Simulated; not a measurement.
# Co3Bi2: one candidate of a structure search

The task: take a trial cell of Co3Bi2 to zero force and stress.

Computed with an electronic-structure code (DFT PBE, scalar-relativistic, plane waves, PAW, unless a step's input says otherwise).

1 further run of the same task is left out (it didn't finish).

## (1) The starting structure

Symmetry: Pm-3m, No. 221, cubic system. Conventional cell: a = 4.538 Å, b = 4.538 Å, c = 4.538 Å, α = 90.00°, β = 90.00°, γ = 90.00°. Co (site symmetry 4/mmm) is surrounded by 2 Bi at 2.27 Å. Around Bi (site symmetry m-3m) lie 12 Co at 3.21 Å. Bi (site symmetry m-3m) has 6 Co at 2.27 Å as nearest neighbours.

Coordinates:

```xyz
5
Lattice="4.5382 0.0000 0.0000 0.0000 4.5382 0.0000 0.0000 0.0000 4.5382" Properties=species:S:1:pos:R:3 pbc="T T T"
Co    2.2691    0.0000    0.0000
Co    0.0000    2.2691    0.0000
Co    0.0000    0.0000    2.2691
Bi    2.2691    2.2691    2.2691
Bi    0.0000    0.0000    0.0000
```

The cell is invented: random cell by space group and Wyckoff sites (Pm-3m, No. 221). Lengths come from tabulated atomic sizes and are only a guess.

## (2) The guess as it stands, on a coarse mesh

File input.yaml:

```yaml
crystal:
  lattice:
    - [4.53820648, 0.0, 0.0]
    - [0.0, 4.53820648, 0.0]
    - [0.0, 0.0, 4.53820648]
  atoms:
    - { symbol: Co, position: [0.5, 0.0, 0.0], spin: 3.0 }
    - { symbol: Co, position: [0.0, 0.5, 0.0], spin: 3.0 }
    - { symbol: Co, position: [0.0, 0.0, 0.5], spin: 3.0 }
    - { symbol: Bi, position: [0.5, 0.5, 0.5] }
    - { symbol: Bi, position: [0.0, 0.0, 0.0] }
basis:
  ecutwfc: 420
kpoints:
  mp_grid: { grid: [4, 4, 4] }
hamiltonian:
  xc: pbe
scf:
  occupations: { method: gaussian, width: 0.1 }
  lower_state_search: "off"
output:
  forces: true
  stress: true
  eigenvalues: true
  populations: true
magnetization:
  spin_polarized: true
```

The run is started by

```
$ dft run input.yaml --threads 1 --pin off --max-ram 2560MiB --backend cpu --events-out ev --progress --plain --runs-dir out
```

Output, shortened:

```text
Warning: RAYON_NUM_THREADS=1 ignored (pool sized by the plan → 1); use --threads N
[...]
Pseudopotentials: kind: paw
Pseudopotential: Co, paw, valence charge 17, recommended cutoff 420 eV (normal), Co.paw
Pseudopotential: Bi, paw, valence charge 15, recommended cutoff 420 eV (normal), Bi.paw
Functional definition: PBE
[...]
Crystal: 5 atoms, lattice volume = 93.466 Å³
Basis set: ecut = 420 eV, 1839 PW (Γ), exchange–correlation on 64×64×64 points (8 copies of the dense FFT grid, shifted against one another)
Bands: 54, of which v1, the nominal top of the filled ones, is band 41 counted from 1 (40 counted from 0)
Symmetry: 48 space group operations
Space group: Pm-3m (ITA 221), of the structure as read, at distance tolerance 4.5e-5 Å
Magnetic group: BNS 221.92 (UNI 1594), of the structure as read, at distance tolerance 4.5e-5 Å
k-points: 10 of 64
[...]
Starting moments: Σ|m| = 9 μB on 3 of 5 sites
[...]
SCF iter   1: F=—  HF=-40166.862540 eV  |F-HF|=—  |Δ(HF+E_count)|=         —  Δρ=2.35e-1 (↑5.15e-2 ↓2.35e-1)  dr2=3.46e1  dr2_m=1.66e1  M=3.274 μB ∫|m|=3.728 μB  β_m=0.30  ethr=3.10e-3  ⟨swp⟩=7.5  Hψ=4483  notcnv=0  defer=4
[...]
spin=Collinear: Kerker preconditioning applied to the charge; magnetization (m = ρ↑ − ρ↓) channel mixes plain (no charge-response kernel on spin).
[...]
SCF converged after 13 iterations
Magnetization: 2.5582 μB (41.7791 up, 39.2209 down)
Absolute magnetization: 2.9342 μB (∫|ρ↑−ρ↓|, with the PAW one-centre terms)
Spin contamination: 0.0545 ħ² per cell (⟨S²⟩ above its minimum at these occupations)
Per-site moments (μB) at R_I (Å): [(0.8795127715561307, 0.9360050865000001), (0.879512771556131, 0.9360050865000001), (0.8795127715561307, 0.9360050865000001), (-0.033789140162539776, 1.323711087778502), (-0.014898389968805414, 0.9360050865000001)]
Free energy (F): -40164.299084 eV
[...]
E sigma→0 (E₀):  -40164.286554 eV
Entropy (-TS):   -0.025059 eV (-5.012 meV/atom)
Fermi energy:    14.184885 eV
[...]
--- Forces (eV/Å), atoms counted from 1 ---
  atom   1  Co     0.00000000    -0.00000000    -0.00000000
  atom   2  Co     0.00000000    -0.00000000     0.00000000
  atom   3  Co     0.00000000     0.00000000     0.00000000
  atom   4  Bi     0.00000000    -0.00000000    -0.00000000
  atom   5  Bi     0.00000000    -0.00000000    -0.00000000
[...]
--- Stress (GPa, compression-positive) ---
       18.774724       0.000000      -0.000000
        0.000000      18.774724       0.000000
       -0.000000       0.000000      18.774724
  P = ⅓ Tr σ = 18.7747 GPa (187.747 kbar)
--- Band table (eV; the first three rows and the last of 20) ---
[...]
--- Löwdin populations: 5 sites ---
  site symbol       q [e]    m [muB]
     0     Co     16.6683     0.9021
     1     Co     16.6683     0.9021
     2     Co     16.6683     0.9021
     3     Bi     15.1744    -0.0516
     4     Bi     15.1902    -0.0064
  spilling = 0.007784 (of n_electrons = 81.000000)
```

Wall time 26 s (1 thread of AMD EPYC, shared host); peak memory 0.52 GiB.

Site by site:

| atom | moment in the atom's sphere (μB) | Löwdin electrons |
| --- | --- | --- |
| Co1 | 0.88 | 16.67 |
| Co2 | 0.88 | 16.67 |
| Co3 | 0.88 | 16.67 |
| Bi4 | -0.03 | 15.17 |
| Bi5 | -0.01 | 15.19 |

The Löwdin counts miss 0.63 of the 81 electrons, which the atomic orbitals do not span, so they are no charges.

From the probe: pressure 18.8 GPa, largest force 0.00 eV/Å, gap on this mesh none (metal). A guess like this is first relaxed loosely on the coarse mesh.

## (3) A loose first relaxation

Changes to input.yaml since step 2:

```diff
@@ -27 +27,6 @@
   spin_polarized: true
+relax:
+  adjacent_minimum: "off"
+  f_tol: 0.04
+  max_steps: 70
+  cell: { stress_tol: 0.4 }
```

The run is started by

```
$ dft run input.yaml --threads 1 --pin off --max-ram 2560MiB --backend cpu --events-out ev --progress --plain --runs-dir out
```

Output:

```text
Warning: RAYON_NUM_THREADS=1 ignored (pool sized by the plan → 1); use --threads N
Engine: dft, x86_64-unknown-linux-gnu
[... 4 set-up lines as earlier in the session ...]
  parameter kappa = 0.804
  parameter beta = 0.06672455060314922
  exchange = pbe_x(kappa = kappa, mu = beta*pi^2/3)
  correlation = pbe_c(beta = beta)
Crystal: 5 atoms, lattice volume = 93.466 Å³
Basis set: ecut = 420 eV, 1839 PW (Γ), exchange–correlation on 64×64×64 points (8 copies of the dense FFT grid, shifted against one another)
Bands: 54, of which v1, the nominal top of the filled ones, is band 41 counted from 1 (40 counted from 0)
[... 2 set-up lines as earlier in the session ...]
Magnetic group: BNS 221.92 (UNI 1594), of the structure as read, at distance tolerance 4.5e-5 Å
k-points: 10 of 64
Non-local potential: Co, projectors of the file, l = 0: 3, l = 1: 2, l = 2: 3, l = 3: 1
Non-local potential: Bi, projectors of the file, l = 0: 2, l = 1: 2, l = 2: 2, l = 3: 2
PAW form: soft (Blöchl's): semilocal exchange-correlation on the pseudo side does not see the compensation charge
PAW one-centre angular grid: Co, 590 points (default); XC on 64 Gauss nodes
PAW one-centre angular grid: Bi, 590 points (default); XC on 64 Gauss nodes
Initial density: superposition of atomic densities (chi_scale 0.1, normalization cell)
Starting moments: Σ|m| = 9 μB on 3 of 5 sites
Initial wavefunctions: pseudopotential atomic-orbital guess
Functional: x = pbe(κ = 0.804, μ = 0.2195149727645171), c = pbe(β = 0.06672455060314922)
SCF iter   1: F=—  HF=-40166.862587 eV  |F-HF|=—  |Δ(HF+E_count)|=         —  Δρ=2.35e-1 (↑5.15e-2 ↓2.35e-1)  dr2=3.46e1  dr2_m=1.66e1  M=3.274 μB ∫|m|=3.728 μB  β_m=0.30  ethr=3.10e-3  ⟨swp⟩=7.2  Hψ=4399  notcnv=0  defer=6
preconditioner: auto → Kerker (q_TF=auto, 2.664 Å⁻¹)  [metal: Δε(μ)=0.010 eV  Ē_g=15.398 eV  σ=0.100 eV  W_gap=0.05  n_scr=26 (ndim 8)  ℏωp=29.0 eV  f_vac=0.000  D(μ)=8.76/eV (n_scr^D=92)]
spin=Collinear: Kerker preconditioning applied to the charge; magnetization (m = ρ↑ − ρ↓) channel mixes plain (no charge-response kernel on spin).
SCF iter   2: F=—  HF=-40163.516624 eV  |F-HF|=—  |Δ(HF+E_count)|=    3.35e0  Δρ=1.28e-1 (↑1.28e-1 ↓8.80e-2)  dr2=2.29e0  dr2_m=9.52e0  M=4.140 μB ∫|m|=5.312 μB  β_m=0.30  ethr=3.10e-3  ⟨swp⟩=3.1  Hψ=2377  notcnv=0  defer=101
Mixer restart at iter 2: flushing history
spin-set hold released at iteration 2 (the charge has settled, or the pull on large starting moments outlasts its swing): the magnetisation degrees of freedom join the quasi-Newton model from the next iteration; the mixer history was flushed
SCF iter   3: F=—  HF=-40163.732425 eV  |F-HF|=—  |Δ(HF+E_count)|=   2.16e-1  Δρ=1.00e-1 (↑8.42e-2 ↓1.00e-1)  dr2=2.39e0  dr2_m=7.10e0  M=3.563 μB ∫|m|=4.663 μB  β_m=0.65  ethr=2.83e-3  ⟨swp⟩=2.1  Hψ=1649  notcnv=0  defer=97
SCF iter   4: F=—  HF=-40164.604427 eV  |F-HF|=—  |Δ(HF+E_count)|=   8.72e-1  Δρ=7.27e-2 (↑7.27e-2 ↓1.60e-2)  dr2=3.16e0  dr2_m=8.96e-1  M=3.431 μB ∫|m|=4.321 μB  β_m=0.73  ethr=2.83e-3  ⟨swp⟩=2.6  Hψ=1585  notcnv=0  defer=101
SCF iter   5: F=—  HF=-40164.317134 eV  |F-HF|=—  |Δ(HF+E_count)|=   2.87e-1  Δρ=1.68e-2 (↑9.67e-3 ↓1.68e-2)  dr2=3.68e-1  dr2_m=2.85e-2  M=2.866 μB ∫|m|=3.350 μB  β_m=0.73  ethr=2.83e-3  ⟨swp⟩=2.0  Hψ=1664  notcnv=0  defer=101
SCF iter   6: F=—  HF=-40164.302746 eV  |F-HF|=—  |Δ(HF+E_count)|=   1.44e-2  Δρ=6.86e-3 (↑6.73e-3 ↓6.86e-3)  dr2=1.05e-1  dr2_m=5.03e-3  M=2.786 μB ∫|m|=3.234 μB  β_m=0.86  ethr=4.54e-4  ⟨swp⟩=1.8  Hψ=1041  notcnv=0  defer=101
SCF iter   7: F=—  HF=-40164.297425 eV  |F-HF|=—  |Δ(HF+E_count)|=   5.32e-3  Δρ=2.86e-3 (↑5.26e-4 ↓2.86e-3)  dr2=3.07e-3  dr2_m=2.07e-3  M=2.654 μB ∫|m|=3.049 μB  β_m=0.93  ethr=1.30e-4  ⟨swp⟩=2.1  Hψ=1392  notcnv=0  defer=101
SCF iter   8: F=—  HF=-40164.298680 eV  |F-HF|=—  |Δ(HF+E_count)|=   1.26e-3  Δρ=1.06e-3 (↑7.22e-4 ↓1.06e-3)  dr2=1.34e-4  dr2_m=6.21e-4  M=2.609 μB ∫|m|=2.998 μB  β_m=0.97  ethr=3.79e-6  ⟨swp⟩=1.7  Hψ=1346  notcnv=0  defer=101
SCF iter   9: F=—  HF=-40164.299179 eV  |F-HF|=—  |Δ(HF+E_count)|=   4.99e-4  Δρ=7.75e-4 (↑7.75e-4 ↓4.39e-4)  dr2=1.00e-3  dr2_m=4.81e-5  M=2.577 μB ∫|m|=2.958 μB  β_m=0.98  ethr=1.66e-7  ⟨swp⟩=2.2  Hψ=1833  notcnv=0  defer=101
SCF iter  10: F=—  HF=-40164.299168 eV  |F-HF|=—  |Δ(HF+E_count)|=   1.07e-5  Δρ=1.90e-4 (↑1.90e-4 ↓1.36e-4)  dr2=4.98e-5  dr2_m=3.32e-6  M=2.556 μB ∫|m|=2.932 μB  β_m=0.97  ethr=1.66e-7  ⟨swp⟩=2.0  Hψ=1814  notcnv=0  defer=101
SCF iter  11: F=—  HF=-40164.299083 eV  |F-HF|=—  |Δ(HF+E_count)|=   8.50e-5  Δρ=1.39e-4 (↑1.39e-4 ↓2.86e-5)  dr2=1.55e-5  dr2_m=3.60e-6  M=2.554 μB ∫|m|=2.930 μB  β_m=0.98  ethr=6.15e-8  ⟨swp⟩=1.4  Hψ=1010  notcnv=0  defer=101
SCF iter  12: F=—  HF=-40164.299084 eV  |F-HF|=—  |Δ(HF+E_count)|=   3.68e-7  Δρ=5.94e-6 (↑5.94e-6 ↓5.40e-6)  dr2=9.36e-8  dr2_m=1.10e-8  M=2.558 μB ∫|m|=2.934 μB  β_m=0.99  ethr=1.91e-8  ⟨swp⟩=1.5  Hψ=1114  notcnv=0  defer=101
SCF iter  13: F=-40164.299084 eV  HF=-40164.299084 eV  |F-HF|=4.22e-8  |Δ(HF+E_count)|=   1.66e-8  Δρ=6.90e-6 (↑2.48e-6 ↓6.90e-6)  dr2=5.59e-8  dr2_m=5.75e-9  M=2.558 μB ∫|m|=2.934 μB  ethr=1.16e-10  ⟨swp⟩=9.4  Hψ=5003  notcnv=0
SCF 1 converged in 13 iterations: F = -40164.299084 eV  dr2 = 5.59e-8
relax step   1: F+E_penalty+E_count = -40164.29908364 eV  Δ(F+E_penalty+E_count) = +0.000e0 eV  max|allowed force component| = 3.296e-28 eV/Å  Δτ_max = 0.0000 Å  P = +18.775 GPa  Ω = 93.466 Å³  (13 SCF iters, dr2 threshold 1.00e-7 eV, accepted)
[... 23 lines left out ...]
relax step   2: F+E_penalty+E_count = -40165.15964925 eV  Δ(F+E_penalty+E_count) = -8.606e-1 eV  max|allowed force component| = 1.967e-29 eV/Å  Δτ_max = 0.0000 Å  P = +2.237 GPa  Ω = 107.812 Å³  energy of the carried Pulay correction = -8.183e-3 eV  (12 SCF iters, dr2 threshold 5.00e-7 eV, accepted)
[... 14 lines left out ...]
relax step   3: F+E_penalty+E_count = -40165.17687641 eV  Δ(F+E_penalty+E_count) = -1.723e-2 eV  max|allowed force component| = 1.730e-29 eV/Å  Δτ_max = 0.0000 Å  P = +0.378 GPa  Ω = 110.096 Å³  energy of the carried Pulay correction = -9.380e-3 eV  (8 SCF iters, dr2 threshold 5.00e-7 eV, accepted)
[... 14 lines left out ...]
relax step   4: F+E_penalty+E_count = -40165.20010083 eV  Δ(F+E_penalty+E_count) = -2.322e-2 eV  max|allowed force component| = 3.429e-29 eV/Å  Δτ_max = 0.0000 Å  P = +0.838 GPa  Ω = 110.096 Å³  stress off target by 8.38e-1 GPa  SCF on the basis re-selected at this cell (its energy is not comparable with the rows above)  (8 SCF iters)
[... 13 lines left out ...]
relax step   5: F+E_penalty+E_count = -40165.20273711 eV  Δ(F+E_penalty+E_count) = -2.636e-3 eV  max|allowed force component| = 4.539e-29 eV/Å  Δτ_max = 0.0000 Å  P = +0.125 GPa  Ω = 111.154 Å³  energy of the carried Pulay correction = -5.194e-4 eV  (7 SCF iters, dr2 threshold 5.00e-7 eV, accepted)
[... 9 lines left out ...]
relax step   6: F+E_penalty+E_count = -40165.20307058 eV  Δ(F+E_penalty+E_count) = -3.335e-4 eV  max|allowed force component| = 7.957e-29 eV/Å  Δτ_max = 0.0000 Å  P = +0.118 GPa  Ω = 111.154 Å³  stress off target by 1.18e-1 GPa  SCF on the basis re-selected at this cell (its energy is not comparable with the rows above)  (5 SCF iters)
basis re-selected at this cell: Δ(F+E_penalty+E_count) = -3.335e-4 eV, ΔP = -0.006 GPa vs the last step (what re-selecting the basis moved, of the pressure what is left beyond the Pulay correction that the steps carried, after the strain that the cell walked since its last selection, with what the two solves' SCF thresholds leave and, on support functions, any second-order correction that the steps lacked; it is no measure of the basis error at this ecutwfc). This SCF's stress stands 1.18e-1 GPa from its target on what of the cell is left free (relax.cell.stress_tol is 4.00e-1 GPa) and its largest allowed force component is 7.96e-29 eV/Å (relax.f_tol is 4.00e-2 eV/Å): within both
SCF converged after 5 iterations
Magnetization: 3.1997 μB (42.0998 up, 38.9002 down)
Absolute magnetization: 3.8600 μB (∫|ρ↑−ρ↓|, with the PAW one-centre terms)
Spin contamination: 0.1147 ħ² per cell (⟨S²⟩ above its minimum at these occupations)
Per-site moments (μB) at R_I (Å): [(1.1369649646862625, 0.9916735487414782), (1.136964964686262, 0.9916735487414782), (1.1369649646862623, 0.9916735487414782), (-0.09936243090182768, 1.4024381820768548), (-0.022178671758236124, 0.9916735487414782)]
Free energy (F): -40165.203071 eV
Harris-Foulkes:  -40165.203071 eV  (|F-HF|=1.46e-11)
Internal energy: -40165.189021 eV  (E = F + TS)
E sigma→0 (E₀):  -40165.196046 eV
Entropy (-TS):   -0.014049 eV (-2.810 meV/atom)
Fermi energy:    11.372880 eV
--- Per-component energies (eV) ---
  E_band       = -1246.993606
  E_kinetic    = 1959.507407
  E_local      = -14799.819709  (includes V_loc(G=0)·N_el)
  E_nonlocal   = 2524.256259
  E_hartree    = 6022.062539
  E_xc         = -768.688492
  E_vxc        = -889.692021  (∫ρ·V_xc dr)
  E_paw        = -25899.712241  (= ΣΔE_a)
  E_vpaw       = -2085.367088  (= ΣTr[D̂ρ^β])
  E_aug_tail   = -0.000626  (compensation charges beyond the density's cutoff)
  E_ewald      = -9202.794158
  E_smearing   = -0.014049  (= −TS)
  E_closure    = 0.000000  (closes the sum)
  Σ components = -40165.203071   (vs F -40165.203071, Δ=0.00e0)
--- Forces (eV/Å), atoms counted from 1 ---
  atom   1  Co    -0.00000000     0.00000000     0.00000000
  atom   2  Co     0.00000000     0.00000000    -0.00000000
  atom   3  Co    -0.00000000     0.00000000     0.00000000
  atom   4  Bi    -0.00000000    -0.00000000     0.00000000
  atom   5  Bi     0.00000000    -0.00000000     0.00000000
  max |Σ_I F_I| component: 1.07e-28 eV/Å
--- Stress (GPa, compression-positive) ---
        0.118436      -0.000000      -0.000000
       -0.000000       0.118436      -0.000000
       -0.000000      -0.000000       0.118436
  P = ⅓ Tr σ = 0.1184 GPa (1.184 kbar)
--- Band table (eV; the first three rows and the last of 20) ---
  k-point 0 ↑: bands = ["-83.6123", "-83.6117", "-83.6117", "-47.0013", "-47.0013", "-47.0013", "-47.0006", "-47.0006", "-47.0006", "-46.8625", "-46.8625", "-46.8625", "-11.6412", "-11.6412", "-11.6400", "-11.6400", "-11.6400", "-11.6013", "-11.6013", "-11.3827", "-11.3827", "-11.3827", "-1.2833", "0.9832", "8.4066", "8.4066", "8.4066", "9.0657", "9.0657", "9.2286", "9.2286", "9.2286", "9.8890", "9.9510", "10.1047", "10.1047", "10.2267", "10.2267", "10.2267", "10.2314", "10.2314", "10.2314", "12.2389", "12.2389", "12.2389", "13.0190", "13.0190", "14.6967", "17.3570", "17.3570", "17.3570", "19.9804", "19.9804", "19.9804"]
[... 3 lines left out ...]
--- Relaxed structure (4 steps of the walk, 4 accepted, 2 SCFs on fresh bases) ---
  F+E_penalty+E_count = -40165.20307058 eV   max|allowed force component| = 7.957e-29 eV/Å   (the final SCF, on the basis selected at the relaxed cell)
  cell:  # Å, volume = 111.1538 Å³
    - [4.808114175716257, -3.081487911019577e-33, 2.054325274013051e-33]
    - [-3.2098832406453926e-33, 4.808114175716257, 9.62964972193618e-35]
    - [1.5407439555097887e-33, 3.851859888774472e-34, 4.808114175716257]
  atoms:
    - { symbol: Co, position: [0.5, 1.5164558285907092e-33, 1.9238618720927716e-34] }
    - { symbol: Co, position: [2.070980721135091e-33, 0.5, -1.471188490423543e-34] }
    - { symbol: Co, position: [-1.5504063322157603e-33, 4.5267338166744557e-35, 0.5] }
    - { symbol: Bi, position: [0.5, 0.5, 0.5] }
    - { symbol: Bi, position: [4.300397125862645e-34, -1.8106935266747374e-34, -9.053467633373941e-35] }
--- Löwdin populations: 5 sites ---
  site symbol       q [e]    m [muB]
     0     Co     16.6231     1.1705
     1     Co     16.6231     1.1705
     2     Co     16.6231     1.1705
     3     Bi     15.1788    -0.1800
     4     Bi     15.3554    -0.0103
  spilling = 0.007365 (of n_electrons = 81.000000)
```

It took 1.8 min on 1 thread of AMD EPYC, shared host; peak memory 0.57 GiB.

Step by step:

```csv
step,energy from step 1 (eV/cell),largest force component (eV/Å),pressure (GPa),volume (Å³)
1,0.0000,0.0000,18.77,93.47
2,-0.8606,0.0000,2.24,107.81
3,-0.8778,0.0000,0.38,110.10
4,-0.9010,0.0000,0.84,110.10
5,-0.9037,0.0000,0.12,111.15
6,-0.9040,0.0000,0.12,111.15
```

Step 1 is the start. Steps 4, 6 each repeat the geometry before them on a plane-wave basis chosen anew, so the energy can jump there without any move.

|  | before | after | change |
| --- | --- | --- | --- |
| a (Å) | 4.538 | 4.808 | +5.9 % |
| b (Å) | 4.538 | 4.808 | +5.9 % |
| c (Å) | 4.538 | 4.808 | +5.9 % |
| volume (Å³/atom) | 18.69 | 22.23 | +18.9 % |
| shortest distance (Å) | 2.269 | 2.404 | +5.9 % |
| space group (0.01 Å) | Pm-3m | Pm-3m | same |

Forces and stress were held to the start's 48 operations: a distortion of lower symmetry was not tested.

Site by site:

| atom | moment in the atom's sphere (μB) | Löwdin electrons |
| --- | --- | --- |
| Co1 | 1.14 | 16.62 |
| Co2 | 1.14 | 16.62 |
| Co3 | 1.14 | 16.62 |
| Bi4 | -0.10 | 15.18 |
| Bi5 | -0.02 | 15.36 |

The Löwdin counts miss 0.60 of the 81 electrons, which the atomic orbitals do not span, so they are no charges.

## (4) Final relaxation

The end of the coarse run is made exact in the group found at a tolerance of 0.06 Å and reduced to its primitive cell.

File input.yaml:

```yaml
crystal:
  lattice:
    - [4.8081141757, 0.0, 0.0]
    - [0.0, 4.8081141757, 0.0]
    - [0.0, 0.0, 4.8081141757]
  atoms:
    - { symbol: Co, position: [0.5, 0.0, 0.0], spin: 1.25 }
    - { symbol: Co, position: [0.0, 0.5, 0.0], spin: 1.25 }
    - { symbol: Co, position: [0.0, 0.0, 0.5], spin: 1.25 }
    - { symbol: Bi, position: [0.5, 0.5, 0.5] }
    - { symbol: Bi, position: [0.0, 0.0, 0.0] }
basis:
  ecutwfc: 420
kpoints:
  mp_grid: { grid: [8, 8, 8] }
hamiltonian:
  xc: pbe
scf:
  occupations: { method: gaussian, width: 0.1 }
output:
  forces: true
  stress: true
  eigenvalues: true
  populations: true
magnetization:
  spin_polarized: true
relax:
  adjacent_minimum: "off"
  f_tol: 0.01
  max_steps: 80
  cell: { stress_tol: 0.05 }
```

The run is started by

```
$ dft run input.yaml --threads 1 --pin off --max-ram 2560MiB --backend cpu --events-out ev --progress --plain --runs-dir out
```

Output, shortened:

```text
Warning: RAYON_NUM_THREADS=1 ignored (pool sized by the plan → 1); use --threads N
[...]
[... 4 set-up lines as earlier in the session ...]
[...]
Crystal: 5 atoms, lattice volume = 111.154 Å³
Basis set: ecut = 420 eV, 2109 PW (Γ), exchange–correlation on 72×72×72 points (8 copies of the dense FFT grid, shifted against one another)
Bands: 51, of which v1, the nominal top of the filled ones, is band 41 counted from 1 (40 counted from 0)
[... 1 set-up line as earlier in the session ...]
Space group: Pm-3m (ITA 221), of the structure as read, at distance tolerance 4.8e-5 Å
Magnetic group: BNS 221.92 (UNI 1594), of the structure as read, at distance tolerance 4.8e-5 Å
k-points: 35 of 512
[...]
Starting moments: Σ|m| = 3.75 μB on 3 of 5 sites
[...]
  cell:  # Å, volume = 111.5917 Å³
    - [4.814419408960508, 6.419766481290786e-35, 6.419766481290786e-35]
    - [0.0, 4.814419408960508, 6.419766481290786e-35]
    - [6.419766481290786e-35, 6.419766481290786e-35, 4.814419408960508]
  atoms:
    - { symbol: Co, position: [0.49999999999999994, 1.043120520901132e-38, 5.21560260450566e-39] }
    - { symbol: Co, position: [1.6689928334418527e-37, 0.49999999999999994, 1.825460911576981e-38] }
    - { symbol: Co, position: [1.9297729636671476e-37, 6.258723125406926e-38, 0.49999999999999994] }
    - { symbol: Bi, position: [0.49999999999999994, 0.49999999999999994, 0.49999999999999994] }
    - { symbol: Bi, position: [-1.1995885990363317e-37, 1.0431205209011577e-38, -7.823403906758686e-39] }
--- Löwdin populations: 5 sites ---
  site symbol       q [e]    m [muB]
     0     Co     16.6185     1.1894
     1     Co     16.6185     1.1894
     2     Co     16.6185     1.1894
     3     Bi     15.1813    -0.1774
     4     Bi     15.3719     0.0018
  spilling = 0.007302 (of n_electrons = 81.000000)
```

Wall time 4.4 min (1 thread of AMD EPYC, shared host); peak memory 0.71 GiB.

Relaxation path:

```
step  E - E(step 1) (eV/cell)  largest force component (eV/Å)  pressure (GPa)  volume (Å³)
   1                   0.0000                          0.0000            0.30       111.15
   2                  -0.0002                          0.0000            0.03       111.59
   3                  -0.0004                          0.0000            0.03       111.59
```

Step 1 is the start. Step 3 repeats the geometry before it on a plane-wave basis chosen anew for that cell, so its energy need not be comparable with the rows above.

|  | before | after | change |
| --- | --- | --- | --- |
| a (Å) | 4.808 | 4.814 | +0.1 % |
| b (Å) | 4.808 | 4.814 | +0.1 % |
| c (Å) | 4.808 | 4.814 | +0.1 % |
| volume (Å³/atom) | 22.23 | 22.32 | +0.4 % |
| shortest distance (Å) | 2.404 | 2.407 | +0.1 % |
| space group (0.01 Å) | Pm-3m | Pm-3m | same |

The run keeps the 48 symmetry operations of the start, so it could not have lowered the symmetry.

Site by site:

| atom | moment in the atom's sphere (μB) | Löwdin electrons |
| --- | --- | --- |
| Co1 | 1.16 | 16.62 |
| Co2 | 1.16 | 16.62 |
| Co3 | 1.16 | 16.62 |
| Bi4 | -0.10 | 15.18 |
| Bi5 | -0.02 | 15.37 |

The Löwdin counts miss 0.59 of the 81 electrons, which the atomic orbitals do not span, so they are no charges.

(Part 1 of 2 ends here.)
